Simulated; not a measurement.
# ZnH4Pt: one candidate structure, part 3 of 3

Where does ZnH4Pt go from the start given, zircon type (I4_1/amd, No. 141)?

DFT PBE, scalar-relativistic, plane waves, PAW. Earlier steps stand in the parts before.

**5. Changed: occupations.method tetrahedron_uncorrected, accuracy high, ecutwfc left out, width left out**

input.yaml

```yaml
crystal:
  lattice:
    - [-3.4622440901, 3.4622440901, 2.5330507845]
    - [3.4622440901, -3.4622440901, 2.5330507845]
    - [3.4622440901, 3.4622440901, -2.5330507845]
  atoms:
    - { symbol: Zn, position: [0.75, 0.25, 0.5] }
    - { symbol: Zn, position: [0.0, 0.0, 0.0] }
    - { symbol: H, position: [0.111282063, 0.3023397111, 0.808942352] }
    - { symbol: H, position: [0.0523397111, 0.7433973591, 0.691057648] }
    - { symbol: H, position: [0.4933973591, 0.3023397111, 0.191057648] }
    - { symbol: H, position: [0.0523397111, 0.361282063, 0.308942352] }
    - { symbol: H, position: [0.638717937, 0.9476602889, 0.691057648] }
    - { symbol: H, position: [0.6976602889, 0.888717937, 0.191057648] }
    - { symbol: H, position: [0.2566026409, 0.9476602889, 0.308942352] }
    - { symbol: H, position: [0.6976602889, 0.5066026409, 0.808942352] }
    - { symbol: Pt, position: [0.25, 0.75, 0.5] }
    - { symbol: Pt, position: [0.5, 0.5, 0.0] }
kpoints:
  mp_grid: { grid: [10, 10, 10] }
hamiltonian:
  xc: pbe
scf:
  occupations: { method: tetrahedron_uncorrected }
output:
  forces: true
  eigenvalues: true
  stress: true
accuracy: high
```

The run is started by

```bash
$ dft run input.yaml --threads 1 --pin off --max-ram 2560MiB --backend cpu --events-out ev --progress --plain --runs-dir out
```

Output (excerpt; [...] marks lines left out):

```text
Warning: RAYON_NUM_THREADS=1 ignored (pool sized by the plan → 1); use --threads N
[...]
Pseudopotentials: kind: paw
Pseudopotential: Zn, paw, valence charge 12, recommended cutoff 420 eV (normal), Zn.paw
Pseudopotential: H, paw, valence charge 1, recommended cutoff 420 eV (normal), H.paw
Pseudopotential: Pt, paw, valence charge 18, recommended cutoff 420 eV (normal), Pt.paw
Functional definition: PBE
[...]
Crystal: 12 atoms, lattice volume = 121.456 Å³
[...]
  atom   5  H      0.00000000     0.00566012    -0.00979632
  atom   6  H     -0.00566012     0.00000000    -0.00979632
  atom   7  H      0.00000000     0.00566012     0.00979632
  atom   8  H      0.00566012     0.00000000     0.00979632
[...]
--- Stress (GPa, compression-positive) ---
        0.143645       0.000000       0.000000
        0.000000       0.143645      -0.000000
        0.000000      -0.000000      -0.247560
  P = ⅓ Tr σ = 0.0132 GPa (0.132 kbar)
--- Band table (eV; the first three rows and the last of 102) ---
[...]
```

It took 84 s on 1 thread of AMD EPYC (Zen 3), shared host; peak memory 0.7 GiB.

| run | ending | energy change | pressure (GPa) | gap (eV) | force (eV/Å) | cycles | time |
| --- | --- | --- | --- | --- | --- | --- | --- |
| step 4 | converged | 0 | 0.0 | 0.00 | 0.00 | - | 8.2 min |
| variant | converged | +2.8 meV/atom (σ→0) | 0.0 | 0.00 | 0.01 | 11 | 84 s |

Changing the smearing and accuracy level moves the energy by +2.8 meV/atom (σ→0 values).

**6. Results**

This closing draws on all 3 parts. Changes of volume or cell count from the first structure of part 1.

Formation energies count from the elements, computed with the same settings in runs not shown here.

| quantity | value |
| --- | --- |
| cell (conventional) | a = 6.924 Å, b = 6.924 Å, c = 5.066 Å, α = 90.00°, β = 90.00°, γ = 90.00° |
| space group | I4_1/amd (No. 141) |
| volume | 10.12 Å³/atom |
| gap on the mesh | none (metal) |
| formation energy from the elements | +0.256 eV/atom |

The space group stayed I4_1/amd, and from the first guess the volume went from 10.15 to 10.12 Å³/atom. The formation energy of +0.26 eV/atom is positive, so the elements lie lower than this structure; another structure of the compound can lie lower. Spin-orbit coupling is left out for Pt.
